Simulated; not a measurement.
# In2Ge: a trial structure relaxed, part 2 of 3

Where does In2Ge go from the start given, AlB2 type (P6/mmm, No. 191)?

DFT PBE, scalar-relativistic, plane waves, PAW.

## 4. Coarse relaxation (candidate A)

File input.yaml:

```yaml
crystal:
  lattice:
    - [5.1964207301, 0.0, 0.0]
    - [-2.598210365, 4.500232361, 0.0]
    - [0.0, 0.0, 3.2587071354]
  atoms:
    - { symbol: In, position: [0.3333333333, 0.6666666667, 0.5] }
    - { symbol: In, position: [0.6666666667, 0.3333333333, 0.5] }
    - { symbol: Ge, position: [0.0, 0.0, 0.0] }
basis:
  ecutwfc: 420
kpoints:
  mp_grid: { grid: [6, 6, 6] }
hamiltonian:
  xc: pbe
scf:
  occupations: { method: gaussian, width: 0.1 }
  lower_state_search: "off"
output:
  forces: true
  stress: true
  eigenvalues: true
relax:
  adjacent_minimum: "off"
  f_tol: 0.04
  max_steps: 70
  cell: { stress_tol: 0.4 }
```

Command:

```sh
dft run input.yaml --threads 1 --pin off --max-ram 2560MiB --backend cpu --events-out ev --progress --plain --runs-dir out
```

The log of the run:

```text
Warning: RAYON_NUM_THREADS=1 ignored (pool sized by the plan → 1); use --threads N
Engine: dft, aarch64-unknown-linux-gnu
Pseudopotentials: kind: paw
Pseudopotential: In, paw, valence charge 13, recommended cutoff 420 eV (normal), In.paw
Pseudopotential: Ge, paw, valence charge 14, recommended cutoff 420 eV (normal), Ge.paw
Functional definition: PBE
  parameter kappa = 0.804
  parameter beta = 0.06672455060314922
  exchange = pbe_x(kappa = kappa, mu = beta*pi^2/3)
  correlation = pbe_c(beta = beta)
Crystal: 3 atoms, lattice volume = 76.205 Å³
Basis set: ecut = 420 eV, 1481 PW (Γ), exchange–correlation on 72×72×48 points (8 copies of the dense FFT grid, shifted against one another)
Bands: 24, of which v1, the nominal top of the filled ones, is band 20 counted from 1 (19 counted from 0)
Symmetry: 24 space group operations
Space group: P6/mmm (ITA 191), of the structure as read, at distance tolerance 4.2e-5 Å
k-points: 28 of 216
Non-local potential: In, projectors of the file, l = 0: 2, l = 1: 2, l = 2: 2, l = 3: 2
Non-local potential: Ge, projectors of the file, l = 0: 2, l = 1: 2, l = 2: 3, l = 3: 1
PAW form: soft (Blöchl's): semilocal exchange-correlation on the pseudo side does not see the compensation charge
PAW one-centre angular grid: In, 590 points (default); XC on 64 Gauss nodes
PAW one-centre angular grid: Ge, 590 points (default); XC on 64 Gauss nodes
Initial density: superposition of atomic densities (neutral atoms: chi_scale 0, normalization atom), corrected by the library's trained network
Initial wavefunctions: pseudopotential atomic-orbital guess
Functional: x = pbe(κ = 0.804, μ = 0.2195149727645171), c = pbe(β = 0.06672455060314922)
SCF iter   1: F=—  HF=-15489.954957 eV  |F-HF|=—  |Δ(HF+E_count)|=         —  Δρ=1.09e-3  dr2=1.53e-3  ethr=1.77e-3  ⟨swp⟩=6.1  Hψ=2887  notcnv=0
preconditioner: auto → Kerker (q_TF=auto, 2.450 Å⁻¹)  [metal: Δε(μ)=0.042 eV  Ē_g=16.950 eV  σ=0.100 eV  W_gap=0.23  n_scr=26 (ndim 8)  ℏωp=26.9 eV  f_vac=0.000  D(μ)=3.01/eV (n_scr^D=26)]
SCF iter   2: F=—  HF=-15489.952753 eV  |F-HF|=—  |Δ(HF+E_count)|=   2.20e-3  Δρ=8.34e-4  dr2=7.19e-4  ethr=3.83e-6  ⟨swp⟩=2.0  Hψ=1366  notcnv=0
SCF iter   3: F=—  HF=-15489.952770 eV  |F-HF|=—  |Δ(HF+E_count)|=   1.74e-5  Δρ=3.57e-4  dr2=9.54e-5  ethr=1.80e-6  ⟨swp⟩=2.0  Hψ=1231  notcnv=0
SCF iter   4: F=—  HF=-15489.952721 eV  |F-HF|=—  |Δ(HF+E_count)|=   4.95e-5  Δρ=2.01e-4  dr2=2.77e-5  ethr=2.38e-7  ⟨swp⟩=2.1  Hψ=1198  notcnv=0
SCF iter   5: F=—  HF=-15489.952699 eV  |F-HF|=—  |Δ(HF+E_count)|=   2.19e-5  Δρ=1.07e-4  dr2=8.81e-6  ethr=6.92e-8  ⟨swp⟩=2.1  Hψ=1073  notcnv=0
SCF iter   6: F=—  HF=-15489.952697 eV  |F-HF|=—  |Δ(HF+E_count)|=   2.02e-6  Δρ=4.91e-5  dr2=1.22e-6  ethr=2.20e-8  ⟨swp⟩=2.0  Hψ=1230  notcnv=0
SCF iter   7: F=—  HF=-15489.952696 eV  |F-HF|=—  |Δ(HF+E_count)|=   7.32e-7  Δρ=1.57e-5  dr2=1.34e-7  ethr=3.06e-9  ⟨swp⟩=2.0  Hψ=1127  notcnv=0
SCF iter   8: F=-15489.952696 eV  HF=-15489.952696 eV  |F-HF|=7.17e-9  |Δ(HF+E_count)|=   7.54e-8  Δρ=2.84e-6  dr2=4.94e-9  ethr=2.50e-10  ⟨swp⟩=4.4  Hψ=2329  notcnv=0
SCF 1 converged in 8 iterations: F = -15489.952696 eV  dr2 = 4.94e-9
relax step   1: F+E_penalty+E_count = -15489.95269612 eV  Δ(F+E_penalty+E_count) = +0.000e0 eV  max|allowed force component| = 4.626e-17 eV/Å  Δτ_max = 0.0000 Å  P = -0.280 GPa  Ω = 76.205 Å³  (8 SCF iters, dr2 threshold 1.00e-7 eV, accepted)
Crystal: 3 atoms, lattice volume = 75.521 Å³
Basis set: ecut = 420 eV, 1505 PW (Γ), exchange–correlation on 72×72×48 points (8 copies of the dense FFT grid, shifted against one another)
Initial density: handed on by an earlier stage of this run
Initial wavefunctions: those handed on with the density
iter 1 solved again at ethr=3.05e-6 eV; its pass at ethr=3.10e-3 eV (dr2=1.22e-3 eV) is discarded
SCF iter   1: F=—  HF=-15489.969702 eV  |F-HF|=—  |Δ(HF+E_count)|=         —  Δρ=9.93e-4  dr2=1.28e-3  ethr=3.05e-6  ⟨swp⟩=2.0  Hψ=4115  notcnv=0
preconditioner: auto → Kerker (q_TF=auto, 2.454 Å⁻¹)  [metal: Δε(μ)=0.073 eV  Ē_g=16.976 eV  σ=0.100 eV  W_gap=0.36  n_scr=26 (ndim 8)  ℏωp=27.0 eV  f_vac=0.000  D(μ)=2.57/eV (n_scr^D=26)]
SCF iter   2: F=—  HF=-15489.969517 eV  |F-HF|=—  |Δ(HF+E_count)|=   1.85e-4  Δρ=6.88e-4  dr2=6.14e-4  ethr=3.05e-6  ⟨swp⟩=1.0  Hψ=672  notcnv=0
SCF iter   3: F=—  HF=-15489.969363 eV  |F-HF|=—  |Δ(HF+E_count)|=   1.54e-4  Δρ=1.61e-4  dr2=1.93e-5  ethr=1.53e-6  ⟨swp⟩=2.7  Hψ=1218  notcnv=0
SCF iter   4: F=—  HF=-15489.969318 eV  |F-HF|=—  |Δ(HF+E_count)|=   4.44e-5  Δρ=6.05e-5  dr2=2.48e-6  ethr=4.83e-8  ⟨swp⟩=2.0  Hψ=1237  notcnv=0
SCF iter   5: F=-15489.969319 eV  HF=-15489.969319 eV  |F-HF|=1.67e-7  |Δ(HF+E_count)|=   4.97e-7  Δρ=1.69e-5  dr2=2.17e-7  ethr=7.50e-10  ⟨swp⟩=3.3  Hψ=2841  notcnv=0
SCF 2 converged in 5 iterations: F = -15489.969319 eV  dr2 = 2.17e-7
relax step   2: F+E_penalty+E_count = -15489.96931875 eV  Δ(F+E_penalty+E_count) = -1.662e-2 eV  max|allowed force component| = 1.326e-16 eV/Å  Δτ_max = 0.0000 Å  P = -0.161 GPa  Ω = 75.521 Å³  energy of the carried Pulay correction = +1.642e-4 eV  (5 SCF iters, dr2 threshold 3.00e-7 eV, accepted)
Crystal: 3 atoms, lattice volume = 74.027 Å³
Basis set: ecut = 420 eV, 1445 PW (Γ), exchange–correlation on 72×72×48 points (8 copies of the dense FFT grid, shifted against one another)
iter 1 solved again at ethr=2.85e-5 eV; its pass at ethr=3.10e-3 eV (dr2=1.14e-2 eV) is discarded
SCF iter   1: F=—  HF=-15490.033310 eV  |F-HF|=—  |Δ(HF+E_count)|=         —  Δρ=2.85e-3  dr2=1.21e-2  ethr=2.85e-5  ⟨swp⟩=2.8  Hψ=4174  notcnv=0
preconditioner: auto → none  [insulator: Δε(μ)=0.159 eV  Ē_g=17.070 eV  σ=0.100 eV  W_gap=0.56  n_scr=14 (ndim 8)  ℏωp=27.3 eV  f_vac=0.000  D(μ)=1.72/eV (n_scr^D=6)  ε∞_Penn≈3.6]
SCF iter   2: F=—  HF=-15490.030974 eV  |F-HF|=—  |Δ(HF+E_count)|=   2.34e-3  Δρ=1.37e-3  dr2=2.92e-3  ethr=2.85e-5  ⟨swp⟩=2.0  Hψ=809  notcnv=0
SCF iter   3: F=—  HF=-15490.030400 eV  |F-HF|=—  |Δ(HF+E_count)|=   5.74e-4  Δρ=6.35e-4  dr2=5.43e-4  ethr=7.30e-6  ⟨swp⟩=2.4  Hψ=1226  notcnv=0
SCF iter   4: F=—  HF=-15490.030302 eV  |F-HF|=—  |Δ(HF+E_count)|=   9.72e-5  Δρ=2.24e-4  dr2=5.45e-5  ethr=1.36e-6  ⟨swp⟩=2.5  Hψ=1138  notcnv=0
SCF iter   5: F=—  HF=-15490.030255 eV  |F-HF|=—  |Δ(HF+E_count)|=   4.73e-5  Δρ=6.14e-5  dr2=2.11e-6  ethr=1.36e-7  ⟨swp⟩=2.1  Hψ=854  notcnv=0
SCF iter   6: F=-15490.030256 eV  HF=-15490.030256 eV  |F-HF|=2.86e-8  |Δ(HF+E_count)|=   5.85e-7  Δρ=7.58e-6  dr2=2.69e-8  ethr=7.50e-10  ⟨swp⟩=6.5  Hψ=3102  notcnv=0
SCF 3 converged in 6 iterations: F = -15490.030256 eV  dr2 = 2.69e-8
relax step   3: F+E_penalty+E_count = -15490.03025574 eV  Δ(F+E_penalty+E_count) = -6.094e-2 eV  max|allowed force component| = 1.480e-16 eV/Å  Δτ_max = 0.0000 Å  P = +0.573 GPa  Ω = 74.027 Å³  energy of the carried Pulay correction = +5.290e-4 eV  (6 SCF iters, dr2 threshold 3.00e-7 eV, accepted)
Crystal: 3 atoms, lattice volume = 73.693 Å³
Basis set: ecut = 420 eV, 1443 PW (Γ), exchange–correlation on 72×72×48 points (8 copies of the dense FFT grid, shifted against one another)
iter 1 solved again at ethr=5.10e-5 eV; its pass at ethr=3.10e-3 eV (dr2=2.04e-2 eV) is discarded
SCF iter   1: F=—  HF=-15490.037391 eV  |F-HF|=—  |Δ(HF+E_count)|=         —  Δρ=3.79e-3  dr2=2.13e-2  ethr=5.10e-5  ⟨swp⟩=1.8  Hψ=4080  notcnv=0
preconditioner: auto → Kerker (q_TF=auto, 2.464 Å⁻¹)  [metal: Δε(μ)=0.063 eV  Ē_g=17.115 eV  σ=0.100 eV  W_gap=0.34  n_scr=14 (ndim 8)  ℏωp=27.4 eV  f_vac=0.000  D(μ)=2.74/eV (n_scr^D=26)]
SCF iter   2: F=—  HF=-15490.033856 eV  |F-HF|=—  |Δ(HF+E_count)|=   3.54e-3  Δρ=2.54e-3  dr2=9.34e-3  ethr=5.10e-5  ⟨swp⟩=1.0  Hψ=672  notcnv=0
SCF iter   3: F=—  HF=-15490.031208 eV  |F-HF|=—  |Δ(HF+E_count)|=   2.65e-3  Δρ=5.32e-4  dr2=1.15e-4  ethr=2.33e-5  ⟨swp⟩=2.1  Hψ=838  notcnv=0
SCF iter   4: F=—  HF=-15490.031099 eV  |F-HF|=—  |Δ(HF+E_count)|=   1.09e-4  Δρ=1.82e-4  dr2=2.50e-5  ethr=2.88e-7  ⟨swp⟩=2.0  Hψ=1239  notcnv=0
SCF iter   5: F=—  HF=-15490.031075 eV  |F-HF|=—  |Δ(HF+E_count)|=   2.36e-5  Δρ=6.41e-5  dr2=3.19e-6  ethr=6.24e-8  ⟨swp⟩=2.0  Hψ=1209  notcnv=0
SCF iter   6: F=-15490.031076 eV  HF=-15490.031076 eV  |F-HF|=1.36e-8  |Δ(HF+E_count)|=   7.37e-7  Δρ=1.19e-5  dr2=8.74e-8  ethr=7.50e-10  ⟨swp⟩=3.4  Hψ=2851  notcnv=0
SCF 4 converged in 6 iterations: F = -15490.031076 eV  dr2 = 8.74e-8
relax step   4: F+E_penalty+E_count = -15490.03107617 eV  Δ(F+E_penalty+E_count) = -8.204e-4 eV  max|allowed force component| = 3.701e-17 eV/Å  Δτ_max = 0.0000 Å  P = +1.605 GPa  Ω = 73.693 Å³  energy of the carried Pulay correction = +6.248e-4 eV  (6 SCF iters, dr2 threshold 3.00e-7 eV, accepted)
Crystal: 3 atoms, lattice volume = 78.163 Å³
Basis set: ecut = 420 eV, 1517 PW (Γ), exchange–correlation on 72×72×48 points (8 copies of the dense FFT grid, shifted against one another)
iter 1 solved again at ethr=1.90e-5 eV; its pass at ethr=3.10e-3 eV (dr2=7.61e-3 eV) is discarded
SCF iter   1: F=—  HF=-15490.052713 eV  |F-HF|=—  |Δ(HF+E_count)|=         —  Δρ=2.47e-3  dr2=7.87e-3  ethr=1.90e-5  ⟨swp⟩=2.0  Hψ=4287  notcnv=0
preconditioner: auto → Kerker (q_TF=auto, 2.440 Å⁻¹)  [metal: Δε(μ)=0.091 eV  Ē_g=16.974 eV  σ=0.100 eV  W_gap=0.42  n_scr=14 (ndim 8)  ℏωp=26.6 eV  f_vac=0.000  D(μ)=2.07/eV (n_scr^D=8)]
SCF iter   2: F=—  HF=-15490.051404 eV  |F-HF|=—  |Δ(HF+E_count)|=   1.31e-3  Δρ=1.65e-3  dr2=3.33e-3  ethr=1.90e-5  ⟨swp⟩=1.0  Hψ=672  notcnv=0
SCF iter   3: F=—  HF=-15490.050517 eV  |F-HF|=—  |Δ(HF+E_count)|=   8.87e-4  Δρ=2.75e-4  dr2=7.38e-5  ethr=8.34e-6  ⟨swp⟩=2.0  Hψ=762  notcnv=0
SCF iter   4: F=—  HF=-15490.050478 eV  |F-HF|=—  |Δ(HF+E_count)|=   3.87e-5  Δρ=8.70e-5  dr2=6.77e-6  ethr=1.85e-7  ⟨swp⟩=2.1  Hψ=1079  notcnv=0
SCF iter   5: F=—  HF=-15490.050480 eV  |F-HF|=—  |Δ(HF+E_count)|=   1.19e-6  Δρ=2.15e-5  dr2=3.70e-7  ethr=1.69e-8  ⟨swp⟩=2.0  Hψ=1230  notcnv=0
SCF iter   6: F=-15490.050479 eV  HF=-15490.050480 eV  |F-HF|=5.87e-8  |Δ(HF+E_count)|=   9.15e-8  Δρ=8.24e-6  dr2=5.64e-8  ethr=7.50e-10  ⟨swp⟩=5.4  Hψ=3015  notcnv=0
SCF 5 converged in 6 iterations: F = -15490.050479 eV  dr2 = 5.64e-8
relax step   5: F+E_penalty+E_count = -15490.05047946 eV  Δ(F+E_penalty+E_count) = -1.940e-2 eV  max|allowed force component| = 3.392e-17 eV/Å  Δτ_max = 0.0000 Å  P = -1.429 GPa  Ω = 78.163 Å³  energy of the carried Pulay correction = -4.141e-4 eV  (6 SCF iters, dr2 threshold 3.00e-7 eV, accepted)
Crystal: 3 atoms, lattice volume = 75.238 Å³
Basis set: ecut = 420 eV, 1467 PW (Γ), exchange–correlation on 72×72×48 points (8 copies of the dense FFT grid, shifted against one another)
iter 1 solved again at ethr=2.15e-6 eV; its pass at ethr=3.10e-3 eV (dr2=8.62e-4 eV) is discarded
SCF iter   1: F=—  HF=-15490.066307 eV  |F-HF|=—  |Δ(HF+E_count)|=         —  Δρ=9.95e-4  dr2=1.00e-3  ethr=2.15e-6  ⟨swp⟩=2.0  Hψ=4040  notcnv=0
preconditioner: auto → Kerker (q_TF=auto, 2.456 Å⁻¹)  [metal: Δε(μ)=0.025 eV  Ē_g=17.038 eV  σ=0.100 eV  W_gap=0.14  n_scr=14 (ndim 8)  ℏωp=27.1 eV  f_vac=0.000  D(μ)=2.33/eV (n_scr^D=14)]
SCF iter   2: F=—  HF=-15490.066127 eV  |F-HF|=—  |Δ(HF+E_count)|=   1.80e-4  Δρ=6.72e-4  dr2=3.82e-4  ethr=2.15e-6  ⟨swp⟩=2.0  Hψ=1091  notcnv=0
SCF iter   3: F=—  HF=-15490.066059 eV  |F-HF|=—  |Δ(HF+E_count)|=   6.73e-5  Δρ=1.44e-4  dr2=2.00e-5  ethr=9.55e-7  ⟨swp⟩=2.7  Hψ=1199  notcnv=0
SCF iter   4: F=—  HF=-15490.066020 eV  |F-HF|=—  |Δ(HF+E_count)|=   3.98e-5  Δρ=5.63e-5  dr2=2.14e-6  ethr=5.00e-8  ⟨swp⟩=2.0  Hψ=1218  notcnv=0
SCF iter   5: F=—  HF=-15490.066019 eV  |F-HF|=—  |Δ(HF+E_count)|=   8.77e-7  Δρ=2.37e-5  dr2=5.28e-7  ethr=7.50e-10  ⟨swp⟩=6.4  Hψ=3145  notcnv=0
SCF iter   6: F=-15490.066019 eV  HF=-15490.066019 eV  |F-HF|=4.95e-10  |Δ(HF+E_count)|=   4.90e-8  Δρ=5.73e-6  dr2=3.63e-8  ethr=7.50e-10  ⟨swp⟩=4.3  Hψ=2321  notcnv=0
SCF 6 converged in 6 iterations: F = -15490.066019 eV  dr2 = 3.63e-8
relax step   6: F+E_penalty+E_count = -15490.06601868 eV  Δ(F+E_penalty+E_count) = -1.554e-2 eV  max|allowed force component| = 2.776e-17 eV/Å  Δτ_max = 0.0000 Å  P = -0.074 GPa  Ω = 75.238 Å³  energy of the carried Pulay correction = +2.541e-4 eV  (6 SCF iters, dr2 threshold 3.00e-7 eV, accepted)
Basis set: ecut = 420 eV, 1467 PW (Γ), exchange–correlation on 80×80×40 points (8 copies of the dense FFT grid, shifted against one another)
Initial wavefunctions: pseudopotential atomic-orbital guess (no wavefunctions were taken with the density)
iter 1 solved again at ethr=2.34e-7 eV; its pass at ethr=3.10e-3 eV (dr2=9.37e-5 eV) is discarded
SCF iter   1: F=—  HF=-15490.062287 eV  |F-HF|=—  |Δ(HF+E_count)|=         —  Δρ=8.56e-4  dr2=1.28e-5  ethr=2.34e-7  ⟨swp⟩=2.5  Hψ=4424  notcnv=0
preconditioner: auto → Kerker (q_TF=auto, 2.456 Å⁻¹)  [metal: Δε(μ)=0.024 eV  Ē_g=17.056 eV  σ=0.100 eV  W_gap=0.14  n_scr=14 (ndim 8)  ℏωp=27.1 eV  f_vac=0.000  D(μ)=2.35/eV (n_scr^D=14)]
SCF iter   2: F=—  HF=-15490.065019 eV  |F-HF|=—  |Δ(HF+E_count)|=   2.73e-3  Δρ=4.34e-4  dr2=3.38e-6  ethr=3.20e-8  ⟨swp⟩=2.0  Hψ=815  notcnv=0
SCF iter   3: F=—  HF=-15490.065947 eV  |F-HF|=—  |Δ(HF+E_count)|=   9.28e-4  Δρ=1.67e-5  dr2=3.24e-8  ethr=8.45e-9  ⟨swp⟩=2.1  Hψ=882  notcnv=0
SCF iter   4: F=—  HF=-15490.065948 eV  |F-HF|=—  |Δ(HF+E_count)|=   9.47e-7  Δρ=3.43e-6  dr2=9.18e-9  ethr=4.80e-12  ⟨swp⟩=5.6  Hψ=3081  notcnv=0
SCF iter   5: F=—  HF=-15490.065948 eV  |F-HF|=—  |Δ(HF+E_count)|=   2.54e-9  Δρ=1.49e-6  dr2=2.19e-9  ethr=2.29e-11  ⟨swp⟩=2.0  Hψ=1005  notcnv=0
SCF iter   6: F=-15490.065948 eV  HF=-15490.065948 eV  |F-HF|=1.64e-11  |Δ(HF+E_count)|=  2.38e-10  Δρ=5.03e-7  dr2=2.47e-10  ethr=4.80e-12  ⟨swp⟩=4.0  Hψ=2059  notcnv=0
SCF 7 converged in 6 iterations: F = -15490.065948 eV  dr2 = 2.47e-10
relax step   7: F+E_penalty+E_count = -15490.06594784 eV  Δ(F+E_penalty+E_count) = +7.084e-5 eV  max|allowed force component| = 5.243e-17 eV/Å  Δτ_max = 0.0000 Å  P = -0.079 GPa  Ω = 75.238 Å³  stress off target by 3.62e-1 GPa  SCF on the basis re-selected at this cell (its energy is not comparable with the rows above)  (6 SCF iters)
basis re-selected at this cell: Δ(F+E_penalty+E_count) = +7.084e-5 eV, ΔP = -0.005 GPa vs the last step (what re-selecting the basis moved, of the pressure what is left beyond the Pulay correction that the steps carried, after the strain that the cell walked since its last selection, with what the two solves' SCF thresholds leave and, on support functions, any second-order correction that the steps lacked; it is no measure of the basis error at this ecutwfc). The dense FFT grid was sized anew with the basis: this SCF ran on 40×40×20 points, the steps before it on 36×36×24, so part of this shift can come from that change (see relax.cell in the input reference). This SCF's stress stands 3.62e-1 GPa from its target on what of the cell is left free (relax.cell.stress_tol is 4.00e-1 GPa) and its largest allowed force component is 5.24e-17 eV/Å (relax.f_tol is 4.00e-2 eV/Å): within both
SCF converged after 6 iterations
Free energy (F): -15490.065948 eV
Harris-Foulkes:  -15490.065948 eV  (|F-HF|=1.64e-11)
Internal energy: -15490.054199 eV  (E = F + TS)
E sigma→0 (E₀):  -15490.060073 eV
Entropy (-TS):   -0.011749 eV (-3.916 meV/atom)
Fermi energy:    9.734811 eV
--- Per-component energies (eV) ---
  E_band       = -193.837701
  E_kinetic    = 591.441468
  E_local      = -4474.255011  (includes V_loc(G=0)·N_el)
  E_nonlocal   = 1146.210843
  E_hartree    = 1854.534300
  E_xc         = -506.543874
  E_vxc        = -263.082507  (∫ρ·V_xc dr)
  E_paw        = -10320.045722  (= ΣΔE_a)
  E_vpaw       = -903.221892  (= ΣTr[D̂ρ^β])
  E_aug_tail   = 0.000400  (compensation charges beyond the density's cutoff)
  E_ewald      = -3781.396604
  E_smearing   = -0.011749  (= −TS)
  E_closure    = 0.000000  (closes the sum)
  Σ components = -15490.065948   (vs F -15490.065948, Δ=0.00e0)
--- Forces (eV/Å), atoms counted from 1 ---
  atom   1  In    -0.00000000    -0.00000000     0.00000000
  atom   2  In     0.00000000     0.00000000     0.00000000
  atom   3  Ge     0.00000000     0.00000000     0.00000000
  max |Σ_I F_I| component: 9.25e-18 eV/Å
--- Stress (GPa, compression-positive) ---
        0.062116      -0.000000       0.000000
       -0.000000       0.062116       0.000000
        0.000000       0.000000      -0.361739
  P = ⅓ Tr σ = -0.0792 GPa (-0.792 kbar)
--- Band table (eV; the first three rows and the last of 28) ---
  k-point 0: bands = ["-15.0342", "-15.0342", "-15.0316", "-14.9778", "-14.9778", "-5.3738", "-5.2146", "-4.9725", "-4.9725", "-4.8465", "-4.8465", "-4.7559", "-4.7559", "-4.6552", "-4.6552", "-0.8251", "3.8588", "6.4599", "7.5810", "7.5810", "8.2178", "8.2178", "15.4329", "18.1296"]
  k-point 1: bands = ["-15.0333", "-15.0333", "-15.0082", "-14.9860", "-14.9860", "-5.2066", "-5.0211", "-4.9639", "-4.9639", "-4.8429", "-4.8429", "-4.8363", "-4.8363", "-4.7241", "-4.7241", "-0.3441", "4.2667", "6.8959", "8.0490", "8.0490", "8.7626", "8.7626", "11.9226", "16.5691"]
  k-point 2: bands = ["-15.0315", "-15.0315", "-15.0022", "-15.0022", "-14.9613", "-5.0208", "-5.0208", "-4.9359", "-4.9359", "-4.8754", "-4.8718", "-4.8718", "-4.8023", "-4.8023", "-4.6233", "1.0927", "5.2589", "8.1347", "8.3025", "9.3700", "9.3700", "10.2332", "10.2332", "12.2215"]
  k-point 27: bands = ["-15.0305", "-15.0305", "-15.0104", "-15.0104", "-14.9378", "-5.1402", "-5.0696", "-5.0226", "-5.0226", "-4.9082", "-4.9082", "-4.9055", "-4.6402", "-4.5085", "-4.5085", "3.4487", "6.2544", "6.7737", "6.7737", "7.4407", "7.4407", "12.5559", "12.5560", "12.5560"]
--- Relaxed structure (6 steps of the walk, 6 accepted, 1 SCFs on fresh bases) ---
  F+E_penalty+E_count = -15490.06594784 eV   max|allowed force component| = 5.243e-17 eV/Å   (the final SCF, on the basis selected at the relaxed cell)
  cell:  # Å, volume = 75.2377 Å³
    - [5.411698839408898, -3.0063394626708104e-11, 0.0]
    - [-2.705849419678413, 4.686668672573901, 0.0]
    - [0.0, 0.0, 2.9664535240149528]
  atoms:
    - { symbol: In, position: [0.33333333333333337, 0.6666666666666669, 0.5] }
    - { symbol: In, position: [0.6666666666666667, 0.3333333333333334, 0.5] }
    - { symbol: Ge, position: [7.018357083978273e-36, -2.9481849669752004e-34, 0.0] }
```

Run time: 26 s. Hardware: 1 thread of Arm Neoverse V1, shared host; peak memory 0.37 GiB.

Relaxation path:

| step | energy from step 1 (eV/cell) | largest force component (eV/Å) | pressure (GPa) | volume (Å³) |
| --- | --- | --- | --- | --- |
| 1 | 0.0000 | 0.0000 | -0.28 | 76.21 |
| 2 | -0.0166 | 0.0000 | -0.16 | 75.52 |
| 3 | -0.0776 | 0.0000 | 0.57 | 74.03 |
| 4 | -0.0784 | 0.0000 | 1.60 | 73.69 |
| 5 | -0.0978 | 0.0000 | -1.43 | 78.16 |
| 6 | -0.1133 | 0.0000 | -0.07 | 75.24 |
| 7 | -0.1133 | 0.0000 | -0.08 | 75.24 |

Step 1 is the start. Step 7 repeats the geometry before it on a plane-wave basis chosen anew for that cell, so its energy need not be comparable with the rows above.

|  | before | after | change |
| --- | --- | --- | --- |
| a (Å) | 5.196 | 5.412 | +4.1 % |
| b (Å) | 5.196 | 5.412 | +4.1 % |
| c (Å) | 3.259 | 2.966 | -9.0 % |
| volume (Å³/atom) | 25.40 | 25.08 | -1.3 % |
| shortest distance (Å) | 3.000 | 2.966 | -1.1 % |
| space group (0.01 Å) | P6/mmm | P6/mmm | same |

The run keeps the 24 symmetry operations of the start, so it could not have lowered the symmetry.

(Continued in part 3 of 3.)
